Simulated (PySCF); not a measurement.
# BClF2 (chlorodifluoroborane): levels of theory compared

Aim: a comparison of 6 runs (HF/STO-3G, B3LYP/6-31G*, B2PLYP/aug-cc-pVDZ, B3LYP/aug-cc-pVDZ, BHLYP/aug-cc-pVDZ, M06-L/aug-cc-pVDZ) of BClF2 (chlorodifluoroborane). The job is set up through a Python script.

Program for the calculation: PySCF 2.14.0.

1 further run of the same task is left out (set aside as unsound or not needed). Runs told in other sessions of the task aren't counted.

## (1) The molecule

The species is BClF2 (4 atoms), meant as a singlet with charge 0. As SMILES, `FB(F)Cl`. Geometry: relaxed at PBE0-D4/def2-TZVP.

Bond lengths: F1–B2 1.310 Å, B2–F3 1.310 Å, B2–Cl4 1.740 Å. Angles: F1–B2–F3 119.0°, F1–B2–Cl4 120.5°, F3–B2–Cl4 120.5°.

## (2) A single-point energy at HF/STO-3G (run 1)

Contents of start.xyz:

```xyz
4

F     -0.173700    -1.254300    -0.546300
B     -0.067100    -0.041300    -0.062000
F     -1.011600     0.830100    -0.317700
Cl     1.307900     0.405300     0.905700
```

Contents of input.py:

```python
from pyscf import gto

mol = gto.M(
    atom='start.xyz',
    verbose=3,
    basis='sto-3g',
    max_memory=1860,
)

mf = mol.RHF()
mf.conv_tol = 1e-10
mf.kernel()
if not mf.converged:
    mf = mf.newton().run(mf.mo_coeff, mf.mo_occ)

e_final = mf.e_tot
print('E = %.10f Eh' % e_final)
```

Command:

```
$ OMP_NUM_THREADS=1 python input.py
```

What it wrote:

```text
converged SCF energy = -675.192185631306
E = -675.1921856313 Eh
```

Wall time 0.81 s (1 thread of Arm Neoverse V1, shared host); peak memory 0.12 GiB.

## (3) A single-point energy at B3LYP/6-31G(d) (spherical functions) (run 2)

Contents of job.py:

```python
from pyscf import gto, dft

mol = gto.M(
    atom='F -0.173700 -1.254300 -0.546300; B -0.067100 -0.041300 -0.062000; F -1.011600 0.830100 -0.317700; Cl 1.307900 0.405300 0.905700',
    verbose=3,
    charge=0,
    basis='6-31g*',
    max_memory=1860,
)

mf = dft.RKS(mol)
mf.xc = 'b3lyp'
mf.grids.level = 5
mf.conv_tol = 1e-10
mf.kernel()
if not mf.converged:
    mf = mf.newton().run(mf.mo_coeff, mf.mo_occ)

e_tot = mf.e_tot
print('Final energy', e_tot)
```

Command:

```
$ OMP_NUM_THREADS=1 python job.py
```

What it wrote:

```text
converged SCF energy = -684.883283591639
Final energy -684.8832835916386
```

Wall time 7.5 s (1 thread of Arm Neoverse V1, shared host); peak memory 0.32 GiB.

Runs 3 to 5 aren't shown in full; the table further down has their settings and results.

## (4) The energy at M06-L/aug-cc-pVDZ (run 6)

Contents of run.py:

```python
from pyscf import gto, dft

system = gto.Mole()
system.atom = '''
F       -0.173700      -1.254300      -0.546300
B       -0.067100      -0.041300      -0.062000
F       -1.011600       0.830100      -0.317700
Cl       1.307900       0.405300       0.905700
'''
system.spin = 0
system.basis = 'aug-cc-pvdz'
system.verbose = 4
system.max_memory = 1860
system.build()

ks = dft.RKS(system, xc='m06-l')
ks.conv_tol = 1e-10
ks.grids.level = 5
ks.kernel()
if not ks.converged:
    ks = ks.newton().run(ks.mo_coeff, ks.mo_occ)

energy = ks.e_tot
print(f'total energy: {energy:.8f} hartree')
```

Command:

```
$ OMP_NUM_THREADS=1 python run.py
```

What it wrote:

```text
PySCF version 2.14.0

[... 72 lines left out ...]
converged SCF energy = -684.894225859133
total energy: -684.89422586 hartree
```

Wall time 27 s (1 thread of Arm Neoverse V1, shared host); peak memory 0.53 GiB.

## (5) Overview of the runs

```tsv
run	level	integration grid	frozen core orbitals	energy (Eh)	dipole moment (D)	HOMO energy (eV)	LUMO energy (eV)	wall time
1	HF/STO-3G	–	–	-675.192186	1.40	-11.35	7.47	0.81 s
2	B3LYP/6-31G* (spherical functions)	5	–	-684.883284	0.14	-9.38	-0.01	7.5 s
3	B2PLYP/aug-cc-pVDZ	5	8	-684.627394	0.24	-11.27	0.36	13 s
4	B3LYP/aug-cc-pVDZ	5	–	-684.941861	0.22	-9.65	-0.59	14 s
5	BHLYP/aug-cc-pVDZ	5	–	-684.846375	0.26	-11.32	0.20	13 s
6	M06-L/aug-cc-pVDZ	5	–	-684.894226	0.13	-8.77	-0.90	27 s
```

## (6) Summary of results

| quantity | value |
| --- | --- |
| run 6: total energy | -684.89423 Eh |
| run 6: dipole moment | 0.13 D |
| run 6: HOMO energy | -8.77 eV |
| run 6: LUMO energy | -0.90 eV |
| run 6: HOMO–LUMO gap | 7.87 eV |

**Reading.** The dipole moment (its size) runs from 0.13 D (M06-L/aug-cc-pVDZ) to 1.40 D (HF/STO-3G). The two ends differ in method and basis. The two dipoles point in opposite directions. The HOMO–LUMO gap runs from 7.87 eV (M06-L/aug-cc-pVDZ) to 18.82 eV (HF/STO-3G). Totals of different functionals can't be ranked against each other. In run 1 the basis is minimal, so the values are rough. All runs together took 76 s, the longest 27 s.
